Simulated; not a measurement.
# TaSiO4: one candidate of a structure search, part 2 of 3

The task: take a trial cell of TaSiO4 to zero force and stress.

DFT PBE, scalar-relativistic, plane waves, PAW.

## Step 4: Coarse relaxation

File input.yaml:

```yaml
crystal:
  lattice:
    - [4.16643837, 0.0, 0.0]
    - [0.0, 4.16643837, 0.0]
    - [0.0, 0.0, 4.16643837]
  atoms:
    - { symbol: Ta, position: [0.0, 0.0, 0.0] }
    - { symbol: Si, position: [0.5, 0.5, 0.5] }
    - { symbol: O, position: [0.23585876, 0.23585876, 0.23585876] }
    - { symbol: O, position: [0.76414124, 0.76414124, 0.23585876] }
    - { symbol: O, position: [0.76414124, 0.23585876, 0.76414124] }
    - { symbol: O, position: [0.23585876, 0.76414124, 0.76414124] }
basis:
  ecutwfc: 420
kpoints:
  mp_grid: { grid: [4, 4, 4] }
hamiltonian:
  xc: pbe
scf:
  occupations: { method: gaussian, width: 0.1 }
  lower_state_search: "off"
output:
  forces: true
  stress: true
  eigenvalues: true
relax:
  adjacent_minimum: "off"
  f_tol: 0.04
  max_steps: 70
  cell: { stress_tol: 0.4 }
```

On the command line:

```console
$ dft run input.yaml --threads 1 --pin off --max-ram 2048MiB --backend cpu --events-out ev --progress --plain --runs-dir out
```

The program printed:

```text
Warning: RAYON_NUM_THREADS=1 ignored (pool sized by the plan → 1); use --threads N
Engine: dft, x86_64-unknown-linux-gnu
Pseudopotentials: kind: paw
Pseudopotential: Ta, paw, valence charge 13, recommended cutoff 420 eV (normal), Ta.paw
Pseudopotential: Si, paw, valence charge 4, recommended cutoff 420 eV (normal), Si.paw
Pseudopotential: O, paw, valence charge 6, recommended cutoff 420 eV (normal), O.paw
Functional definition: PBE
  parameter kappa = 0.804
  parameter beta = 0.06672455060314922
  exchange = pbe_x(kappa = kappa, mu = beta*pi^2/3)
  correlation = pbe_c(beta = beta)
Crystal: 6 atoms, lattice volume = 72.326 Å³
Basis set: ecut = 420 eV, 1365 PW (Γ), exchange–correlation on 60×60×60 points (8 copies of the dense FFT grid, shifted against one another)
Bands: 27, of which v1, the nominal top of the filled ones, is band 21 counted from 1 (20 counted from 0)
Symmetry: 24 space group operations
Space group: P-43m (ITA 215), of the structure as read, at distance tolerance 4.2e-5 Å
k-points: 10 of 64 (time reversal used)
Non-local potential: Ta, projectors of the file, l = 0: 3, l = 1: 2, l = 2: 2, l = 3: 1
Non-local potential: Si, projectors of the file, l = 0: 2, l = 1: 2, l = 2: 2
Non-local potential: O, projectors of the file, l = 0: 2, l = 1: 2, l = 2: 1
PAW form: soft (Blöchl's): semilocal exchange-correlation on the pseudo side does not see the compensation charge
PAW one-centre angular grid: Ta, 590 points (default); XC on 64 Gauss nodes
PAW one-centre angular grid: Si, 110 points (default); XC on 64 Gauss nodes
PAW one-centre angular grid: O, 110 points (default); XC on 64 Gauss nodes
Initial density: superposition of atomic densities (neutral atoms: chi_scale 0, normalization atom), corrected by the library's trained network
Initial wavefunctions: pseudopotential atomic-orbital guess
Functional: x = pbe(κ = 0.804, μ = 0.2195149727645171), c = pbe(β = 0.06672455060314922)
SCF iter   1: F=—  HF=-12837.066768 eV  |F-HF|=—  |Δ(HF+E_count)|=         —  Δρ=8.08e-3  dr2=5.63e-2  ethr=1.77e-3  ⟨swp⟩=5.6  Hψ=1284  notcnv=0
preconditioner: auto → Kerker (q_TF=auto, 2.482 Å⁻¹)  [metal: Δε(μ)=0.096 eV  Ē_g=13.276 eV  σ=0.100 eV  W_gap=0.50  n_scr=18 (ndim 8)  ℏωp=25.1 eV  f_vac=0.000  D(μ)=3.02/eV (n_scr^D=26)]
SCF iter   2: F=—  HF=-12837.054928 eV  |F-HF|=—  |Δ(HF+E_count)|=   1.18e-2  Δρ=3.06e-3  dr2=1.09e-2  ethr=1.37e-4  ⟨swp⟩=2.2  Hψ=481  notcnv=0
preconditioner: auto → Resta (q_TF=auto, 2.482 Å⁻¹)  ε∞=4.6  [insulator: Δε(μ)=0.100 eV  Ē_g=13.223 eV  σ=0.100 eV  W_gap=0.51  n_scr=18 (ndim 8)  ℏωp=25.1 eV  f_vac=0.000  D(μ)=2.95/eV (n_scr^D=26)  ε∞_Penn≈4.6]
SCF iter   3: F=—  HF=-12837.052652 eV  |F-HF|=—  |Δ(HF+E_count)|=   2.28e-3  Δρ=1.44e-3  dr2=2.02e-3  ethr=2.66e-5  ⟨swp⟩=2.6  Hψ=428  notcnv=0
SCF iter   4: F=—  HF=-12837.052354 eV  |F-HF|=—  |Δ(HF+E_count)|=   2.98e-4  Δρ=3.45e-4  dr2=1.13e-4  ethr=4.93e-6  ⟨swp⟩=2.3  Hψ=396  notcnv=0
SCF iter   5: F=—  HF=-12837.052388 eV  |F-HF|=—  |Δ(HF+E_count)|=   3.37e-5  Δρ=7.62e-5  dr2=2.88e-6  ethr=2.75e-7  ⟨swp⟩=2.2  Hψ=429  notcnv=0
SCF iter   6: F=—  HF=-12837.052262 eV  |F-HF|=—  |Δ(HF+E_count)|=   1.26e-4  Δρ=9.48e-6  dr2=5.16e-8  ethr=2.44e-10  ⟨swp⟩=8.0  Hψ=1421  notcnv=0
SCF iter   7: F=-12837.052262 eV  HF=-12837.052262 eV  |F-HF|=3.25e-9  |Δ(HF+E_count)|=   1.27e-7  Δρ=1.75e-6  dr2=2.34e-9  ethr=1.26e-10  ⟨swp⟩=2.1  Hψ=937  notcnv=0
SCF 1 converged in 7 iterations: F = -12837.052262 eV  dr2 = 2.34e-9
relax step   1: F+E_penalty+E_count = -12837.05226200 eV  Δ(F+E_penalty+E_count) = +0.000e0 eV  max|allowed force component| = 5.812e0 eV/Å  Δτ_max = 0.0000 Å  P = +41.564 GPa  Ω = 72.326 Å³  (7 SCF iters, dr2 threshold 1.00e-7 eV, accepted)
Crystal: 6 atoms, lattice volume = 79.353 Å³
Basis set: ecut = 420 eV, 1551 PW (Γ), exchange–correlation on 60×60×60 points (8 copies of the dense FFT grid, shifted against one another)
Initial density: handed on by an earlier stage of this run
Initial wavefunctions: those handed on with the density
iter 1 solved again at ethr=3.08e-3 eV; its pass at ethr=3.10e-3 eV (dr2=1.26e0 eV) is discarded
SCF iter   1: F=—  HF=-12840.291223 eV  |F-HF|=—  |Δ(HF+E_count)|=         —  Δρ=2.95e-2  dr2=1.27e0  ethr=3.08e-3  ⟨swp⟩=1.0  Hψ=1554  notcnv=0
preconditioner: auto → Kerker (q_TF=auto, 2.444 Å⁻¹)  [metal: Δε(μ)=0.087 eV  Ē_g=12.286 eV  σ=0.100 eV  W_gap=0.46  n_scr=18 (ndim 8)  ℏωp=23.9 eV  f_vac=0.000  D(μ)=3.02/eV (n_scr^D=26)]
SCF iter   2: F=—  HF=-12840.033188 eV  |F-HF|=—  |Δ(HF+E_count)|=   2.58e-1  Δρ=1.53e-2  dr2=3.67e-1  ethr=3.08e-3  ⟨swp⟩=2.3  Hψ=338  notcnv=0
SCF iter   3: F=—  HF=-12839.937880 eV  |F-HF|=—  |Δ(HF+E_count)|=   9.53e-2  Δρ=2.74e-3  dr2=6.87e-3  ethr=8.96e-4  ⟨swp⟩=3.0  Hψ=496  notcnv=0
SCF iter   4: F=—  HF=-12839.939923 eV  |F-HF|=—  |Δ(HF+E_count)|=   2.04e-3  Δρ=2.23e-3  dr2=4.19e-3  ethr=1.68e-5  ⟨swp⟩=2.1  Hψ=467  notcnv=0
SCF iter   5: F=—  HF=-12839.939453 eV  |F-HF|=—  |Δ(HF+E_count)|=   4.70e-4  Δρ=6.17e-4  dr2=3.34e-4  ethr=1.02e-5  ⟨swp⟩=2.2  Hψ=398  notcnv=0
SCF iter   6: F=—  HF=-12839.939865 eV  |F-HF|=—  |Δ(HF+E_count)|=   4.12e-4  Δρ=1.50e-4  dr2=3.19e-5  ethr=8.15e-7  ⟨swp⟩=2.0  Hψ=432  notcnv=0
SCF iter   7: F=-12839.939870 eV  HF=-12839.939869 eV  |F-HF|=6.31e-7  |Δ(HF+E_count)|=   4.14e-6  Δρ=2.45e-5  dr2=5.25e-7  ethr=1.46e-9  ⟨swp⟩=6.5  Hψ=1389  notcnv=0
SCF 2 converged in 7 iterations: F = -12839.939870 eV  dr2 = 5.25e-7
relax step   2: F+E_penalty+E_count = -12839.93986995 eV  Δ(F+E_penalty+E_count) = -2.888e0 eV  max|allowed force component| = 1.435e0 eV/Å  Δτ_max = 0.0927 Å  P = -2.743 GPa  Ω = 79.353 Å³  energy of the carried Pulay correction = -2.733e-2 eV  (7 SCF iters, dr2 threshold 6.00e-7 eV, accepted)
Crystal: 6 atoms, lattice volume = 72.683 Å³
iter 1 solved again at ethr=3.57e-4 eV; its pass at ethr=3.10e-3 eV (dr2=1.46e-1 eV) is discarded
SCF iter   1: F=—  HF=-12840.932069 eV  |F-HF|=—  |Δ(HF+E_count)|=         —  Δρ=2.07e-2  dr2=1.46e-1  ethr=3.57e-4  ⟨swp⟩=1.0  Hψ=1594  notcnv=0
preconditioner: auto → Kerker (q_TF=auto, 2.480 Å⁻¹)  [metal: Δε(μ)=0.073 eV  Ē_g=12.744 eV  σ=0.100 eV  W_gap=0.39  n_scr=18 (ndim 8)  ℏωp=25.0 eV  f_vac=0.000  D(μ)=2.70/eV (n_scr^D=18)]
SCF iter   2: F=—  HF=-12840.913783 eV  |F-HF|=—  |Δ(HF+E_count)|=   1.83e-2  Δρ=1.08e-2  dr2=3.51e-2  ethr=3.55e-4  ⟨swp⟩=2.8  Hψ=470  notcnv=0
SCF iter   3: F=—  HF=-12840.914970 eV  |F-HF|=—  |Δ(HF+E_count)|=   1.19e-3  Δρ=3.79e-3  dr2=6.50e-3  ethr=8.56e-5  ⟨swp⟩=1.5  Hψ=297  notcnv=0
SCF iter   4: F=—  HF=-12840.914981 eV  |F-HF|=—  |Δ(HF+E_count)|=   1.13e-5  Δρ=6.84e-4  dr2=2.49e-4  ethr=1.58e-5  ⟨swp⟩=2.3  Hψ=413  notcnv=0
SCF iter   5: F=—  HF=-12840.915108 eV  |F-HF|=—  |Δ(HF+E_count)|=   1.26e-4  Δρ=1.78e-4  dr2=2.23e-5  ethr=6.08e-7  ⟨swp⟩=2.5  Hψ=435  notcnv=0
SCF iter   6: F=—  HF=-12840.915125 eV  |F-HF|=—  |Δ(HF+E_count)|=   1.71e-5  Δρ=4.17e-5  dr2=1.03e-6  ethr=5.44e-8  ⟨swp⟩=2.0  Hψ=429  notcnv=0
SCF iter   7: F=-12840.915125 eV  HF=-12840.915125 eV  |F-HF|=8.46e-9  |Δ(HF+E_count)|=   3.04e-7  Δρ=5.43e-6  dr2=1.39e-8  ethr=1.46e-9  ⟨swp⟩=5.4  Hψ=1153  notcnv=0
SCF 3 converged in 7 iterations: F = -12840.915125 eV  dr2 = 1.39e-8
relax step   3: F+E_penalty+E_count = -12840.91512497 eV  Δ(F+E_penalty+E_count) = -9.753e-1 eV  max|allowed force component| = 1.438e0 eV/Å  Δτ_max = 0.0873 Å  P = -1.946 GPa  Ω = 72.683 Å³  energy of the carried Pulay correction = -1.453e-3 eV  (7 SCF iters, dr2 threshold 6.00e-7 eV, accepted)
[... 11 lines left out ...]
relax step   4: F+E_penalty+E_count = -12838.57688766 eV  Δ(F+E_penalty+E_count) = +2.338e0 eV  max|allowed force component| = 5.544e0 eV/Å  Δτ_max = 0.1826 Å  P = +45.811 GPa  Ω = 62.783 Å³  energy of the carried Pulay correction = +4.167e-2 eV  (7 SCF iters, dr2 threshold 6.00e-7 eV, rejected (line search))
[... 11 lines left out ...]
relax step   5: F+E_penalty+E_count = -12841.22881553 eV  Δ(F+E_penalty+E_count) = -3.137e-1 eV  max|allowed force component| = 7.857e-1 eV/Å  Δτ_max = 0.0954 Å  P = -2.449 GPa  Ω = 71.808 Å³  energy of the carried Pulay correction = +2.121e-3 eV  (8 SCF iters, accepted)
[... 10 lines left out ...]
relax step   6: F+E_penalty+E_count = -12841.30711651 eV  Δ(F+E_penalty+E_count) = -7.830e-2 eV  max|allowed force component| = 1.416e-1 eV/Å  Δτ_max = 0.0327 Å  P = -1.728 GPa  Ω = 71.387 Å³  energy of the carried Pulay correction = +3.857e-3 eV  (6 SCF iters, dr2 threshold 6.00e-7 eV, accepted)
[... 10 lines left out ...]
relax step   7: F+E_penalty+E_count = -12841.31467481 eV  Δ(F+E_penalty+E_count) = -7.558e-3 eV  max|allowed force component| = 2.198e-3 eV/Å  Δτ_max = 0.0052 Å  P = -0.284 GPa  Ω = 70.913 Å³  energy of the carried Pulay correction = +5.819e-3 eV  (5 SCF iters, dr2 threshold 6.00e-7 eV, accepted)
[... 9 lines left out ...]
relax step   8: F+E_penalty+E_count = -12841.30951880 eV  Δ(F+E_penalty+E_count) = +5.156e-3 eV  max|allowed force component| = 2.155e-3 eV/Å  Δτ_max = 0.0000 Å  P = -0.432 GPa  Ω = 70.913 Å³  stress off target by 4.32e-1 GPa  SCF on the basis re-selected at this cell (its energy is not comparable with the rows above)  (5 SCF iters)
[... 9 lines left out ...]
relax step   9: F+E_penalty+E_count = -12841.31032805 eV  Δ(F+E_penalty+E_count) = -8.092e-4 eV  max|allowed force component| = 4.365e-3 eV/Å  Δτ_max = 0.0001 Å  P = +0.046 GPa  Ω = 70.760 Å³  energy of the carried Pulay correction = +6.258e-4 eV  (4 SCF iters, dr2 threshold 4.67e-7 eV, accepted)
iter 1 solved again at ethr=5.11e-7 eV; its pass at ethr=3.10e-3 eV (dr2=2.10e-4 eV) is discarded
SCF iter   1: F=—  HF=-12841.309620 eV  |F-HF|=—  |Δ(HF+E_count)|=         —  Δρ=3.73e-5  dr2=4.53e-7  ethr=5.11e-7  ⟨swp⟩=3.0  Hψ=1908  notcnv=0
SCF iter   2: F=—  HF=-12841.309525 eV  |F-HF|=—  |Δ(HF+E_count)|=   9.45e-5  Δρ=1.96e-5  dr2=2.13e-7  ethr=1.10e-9  ⟨swp⟩=2.0  Hψ=393  notcnv=0
SCF iter   3: F=—  HF=-12841.309525 eV  |F-HF|=—  |Δ(HF+E_count)|=   1.23e-7  Δρ=9.69e-6  dr2=5.74e-8  ethr=5.20e-10  ⟨swp⟩=2.7  Hψ=436  notcnv=0
SCF iter   4: F=-12841.309525 eV  HF=-12841.309525 eV  |F-HF|=9.68e-10  |Δ(HF+E_count)|=   1.20e-8  Δρ=2.21e-6  dr2=3.25e-9  ethr=9.37e-12  ⟨swp⟩=3.3  Hψ=1140  notcnv=0
SCF 10 converged in 4 iterations: F = -12841.309525 eV  dr2 = 3.25e-9
relax step  10: F+E_penalty+E_count = -12841.30952521 eV  Δ(F+E_penalty+E_count) = +8.028e-4 eV  max|allowed force component| = 4.304e-3 eV/Å  Δτ_max = 0.0000 Å  P = +0.036 GPa  Ω = 70.760 Å³  stress off target by 3.63e-2 GPa  SCF on the basis re-selected at this cell (its energy is not comparable with the rows above)  (4 SCF iters)
basis re-selected at this cell: Δ(F+E_penalty+E_count) = +8.028e-4 eV, ΔP = -0.009 GPa vs the last step (what re-selecting the basis moved, of the pressure what is left beyond the Pulay correction that the steps carried, after the strain that the cell walked since its last selection, with what the two solves' SCF thresholds leave and, on support functions, any second-order correction that the steps lacked; it is no measure of the basis error at this ecutwfc). This SCF's stress stands 3.63e-2 GPa from its target on what of the cell is left free (relax.cell.stress_tol is 4.00e-1 GPa) and its largest allowed force component is 4.30e-3 eV/Å (relax.f_tol is 4.00e-2 eV/Å): within both
SCF converged after 4 iterations
Free energy (F): -12841.309525 eV
Harris-Foulkes:  -12841.309525 eV  (|F-HF|=9.68e-10)
Internal energy: -12841.285420 eV  (E = F + TS)
E sigma→0 (E₀):  -12841.297472 eV
Entropy (-TS):   -0.024105 eV (-4.018 meV/atom)
Fermi energy:    11.792478 eV
--- Per-component energies (eV) ---
  E_band       = -241.595193
  E_kinetic    = 1115.108213
  E_local      = -2313.229823  (includes V_loc(G=0)·N_el)
  E_nonlocal   = 230.665391
  E_hartree    = 806.353165
  E_xc         = -567.676013
  E_vxc        = -625.973558  (∫ρ·V_xc dr)
  E_paw        = -9544.008497  (= ΣΔE_a)
  E_vpaw       = -260.880196  (= ΣTr[D̂ρ^β])
  E_aug_tail   = 0.010103  (compensation charges beyond the density's cutoff)
  E_ewald      = -2568.507958
  E_smearing   = -0.024105  (= −TS)
  E_closure    = 0.000000  (closes the sum)
  Σ components = -12841.309525   (vs F -12841.309525, Δ=0.00e0)
--- Forces (eV/Å), atoms counted from 1 ---
  atom   1  Ta    -0.00000000     0.00000000    -0.00000000
  atom   2  Si     0.00000000    -0.00000000     0.00000000
  atom   3  O      0.00430445     0.00430445     0.00430445
  atom   4  O     -0.00430445    -0.00430445     0.00430445
  atom   5  O     -0.00430445     0.00430445    -0.00430445
  atom   6  O      0.00430445    -0.00430445    -0.00430445
  max |Σ_I F_I| component: 3.12e-17 eV/Å
--- Stress (GPa, compression-positive) ---
        0.036272       0.000000      -0.000000
        0.000000       0.036272       0.000000
       -0.000000      -0.000000       0.036272
  P = ⅓ Tr σ = 0.0363 GPa (0.363 kbar)
--- Band table (eV; the first three rows and the last of 10) ---
  k-point 0: bands = ["-59.2457", "-25.8847", "-25.8847", "-25.8847", "-11.5193", "-9.5105", "-9.5105", "-9.5105", "0.1622", "2.6715", "2.6715", "2.6715", "3.0460", "3.0460", "6.1443", "6.1443", "6.1443", "6.2638", "6.2638", "6.2638", "11.8557", "11.8557", "11.9394", "12.3501", "12.3501", "12.3501", "17.9304"]
  k-point 1: bands = ["-59.2456", "-25.8939", "-25.8836", "-25.8836", "-11.3028", "-9.7703", "-9.5167", "-9.5167", "0.2805", "2.5059", "2.6187", "2.6187", "3.3870", "3.4816", "5.5500", "5.5878", "5.8611", "5.8611", "6.5219", "6.5219", "11.6315", "12.2961", "12.5433", "12.5433", "12.5781", "13.1926", "16.9756"]
  k-point 2: bands = ["-59.2456", "-25.9031", "-25.8825", "-25.8825", "-10.9705", "-10.1454", "-9.5229", "-9.5229", "0.4054", "2.4450", "2.5755", "2.5755", "4.0389", "4.2208", "4.4675", "4.7756", "5.6290", "5.6290", "6.7393", "6.7393", "11.5882", "12.6904", "12.6993", "12.6993", "12.9486", "14.7412", "15.6383"]
  k-point 9: bands = ["-59.2451", "-25.8974", "-25.8974", "-25.8974", "-10.6629", "-9.8055", "-9.8055", "-9.8055", "-0.1165", "2.5132", "2.5132", "2.5132", "3.4918", "3.4918", "3.4918", "5.8325", "5.8325", "6.9957", "6.9957", "6.9957", "12.0768", "12.0768", "14.2754", "14.2754", "14.2754", "16.6650", "17.5871"]
--- Relaxed structure (8 steps of the walk, 7 accepted, 2 SCFs on fresh bases) ---
  F+E_penalty+E_count = -12841.30952521 eV   max|allowed force component| = 4.304e-3 eV/Å   (the final SCF, on the basis selected at the relaxed cell)
  cell:  # Å, volume = 70.7596 Å³
    - [4.1361397057396445, -3.5629703971163856e-33, -2.9209513633065822e-33]
    - [3.113586743426031e-33, 4.1361397057396445, 3.595111615203567e-33]
    - [-4.9752763437665315e-33, 3.723507238382483e-33, 4.1361397057396445]
  atoms:
    - { symbol: Ta, position: [-1.9259196323251364e-18, -1.7321078748145867e-19, 8.153647085199167e-19] }
    - { symbol: Si, position: [0.5, 0.5, 0.5] }
    - { symbol: O, position: [0.2701937040314396, 0.2701937040314396, 0.2701937040314396] }
    - { symbol: O, position: [0.7298062959685605, 0.7298062959685605, 0.2701937040314396] }
    - { symbol: O, position: [0.7298062959685605, 0.2701937040314396, 0.7298062959685605] }
    - { symbol: O, position: [0.2701937040314396, 0.7298062959685605, 0.7298062959685605] }
```

Run time: 16 s. Hardware: 1 thread of Intel Xeon Platinum 8488C (Sapphire Rapids), shared host; peak memory 0.4 GiB.

The steps of the relaxation:

| step | E - E(step 1) (eV/cell) | largest force component (eV/Å) | pressure (GPa) | volume (Å³) |
| --- | --- | --- | --- | --- |
| 1 | 0.0000 | 5.8125 | 41.56 | 72.33 |
| 2 | -2.8876 | 1.4354 | -2.74 | 79.35 |
| 3 | -3.8629 | 1.4377 | -1.95 | 72.68 |
| 4 | -1.5246 | 5.5438 | 45.81 | 62.78 |
| 5 | -4.1766 | 0.7857 | -2.45 | 71.81 |
| 6 | -4.2549 | 0.1416 | -1.73 | 71.39 |
| 7 | -4.2624 | 0.0022 | -0.28 | 70.91 |
| 8 | -4.2573 | 0.0022 | -0.43 | 70.91 |
| 9 | -4.2581 | 0.0044 | 0.05 | 70.76 |
| 10 | -4.2573 | 0.0043 | 0.04 | 70.76 |

Step 1 is the start. Steps 8, 10 each repeat the geometry before them on a plane-wave basis chosen anew, so the energy can jump there without any move. Step 4 was tried and not accepted.

|  | before | after | change |
| --- | --- | --- | --- |
| a (Å) | 4.166 | 4.136 | -0.7 % |
| b (Å) | 4.166 | 4.136 | -0.7 % |
| c (Å) | 4.166 | 4.136 | -0.7 % |
| volume (Å³/atom) | 12.05 | 11.79 | -2.2 % |
| shortest distance (Å) | 1.702 | 1.646 | -3.3 % |
| space group (0.01 Å) | P-43m | P-43m | same |

Forces and stress were held to the start's 24 operations: a distortion of lower symmetry was not tested.

## Step 5: Spin check on a coarse mesh

File input.yaml:

```yaml
crystal:
  lattice:
    - [4.1361397057, 0.0, 0.0]
    - [0.0, 4.1361397057, 0.0]
    - [0.0, 0.0, 4.1361397057]
  atoms:
    - { symbol: Ta, position: [0.0, 0.0, 0.0], spin: 1.0 }
    - { symbol: Si, position: [0.5, 0.5, 0.5] }
    - { symbol: O, position: [0.270193704, 0.270193704, 0.270193704] }
    - { symbol: O, position: [0.729806296, 0.729806296, 0.270193704] }
    - { symbol: O, position: [0.729806296, 0.270193704, 0.729806296] }
    - { symbol: O, position: [0.270193704, 0.729806296, 0.729806296] }
basis:
  ecutwfc: 420
kpoints:
  mp_grid: { grid: [4, 4, 4] }
hamiltonian:
  xc: pbe
scf:
  occupations: { method: gaussian, width: 0.1 }
  lower_state_search: "off"
output:
  forces: true
  stress: true
  eigenvalues: true
  populations: true
magnetization:
  spin_polarized: true
```

On the command line:

```console
$ dft run input.yaml --threads 1 --pin off --max-ram 2048MiB --backend cpu --events-out ev --progress --plain --runs-dir out
```

The program printed, shortened:

```text
[...]
SCF converged after 13 iterations
Magnetization: 1.0000 μB (21.0000 up, 20.0000 down)
Absolute magnetization: 1.0460 μB (∫|ρ↑−ρ↓|, with the PAW one-centre terms)
Spin contamination: 0.0042 ħ² per cell (⟨S²⟩ above its minimum at these occupations)
[...]
       -0.000000      -0.000000       0.545931
  P = ⅓ Tr σ = 0.5459 GPa (5.459 kbar)
--- Band table (eV; the first three rows and the last of 20) ---
[... band rows left out ...]
[...]
--- Löwdin populations: 6 sites ---
  site symbol       q [e]    m [muB]
     0     Ta     11.4168     0.8337
     1     Si      2.4168     0.0796
     2      O      6.7063     0.0093
     3      O      6.7063     0.0093
     4      O      6.7063     0.0093
     5      O      6.7063     0.0093
  spilling = 0.008322 (of n_electrons = 41.000000)
```

It took 4.1 s on 1 thread of Intel Xeon Platinum 8488C (Sapphire Rapids), shared host; peak memory 0.38 GiB.

Site by site:

| atom | moment in the atom's sphere (μB) | Löwdin electrons |
| --- | --- | --- |
| Ta1 | 0.35 | 11.42 |
| Si2 | 0.01 | 2.42 |
| O3 | 0.00 | 6.71 |
| O4 | 0.00 | 6.71 |
| O5 | 0.00 | 6.71 |
| O6 | 0.00 | 6.71 |

The Löwdin counts miss 0.34 of the 41 electrons, which the atomic orbitals do not span, so they are no charges.

The same cell is solved with trial moments on Ta. The largest site moment that stays is 0.35 μB and the cell's total 1.00 μB. The workflow keeps spin only above 0.25 μB on a site, so spin is kept from here on.

(Part 2 of 3 ends here.)
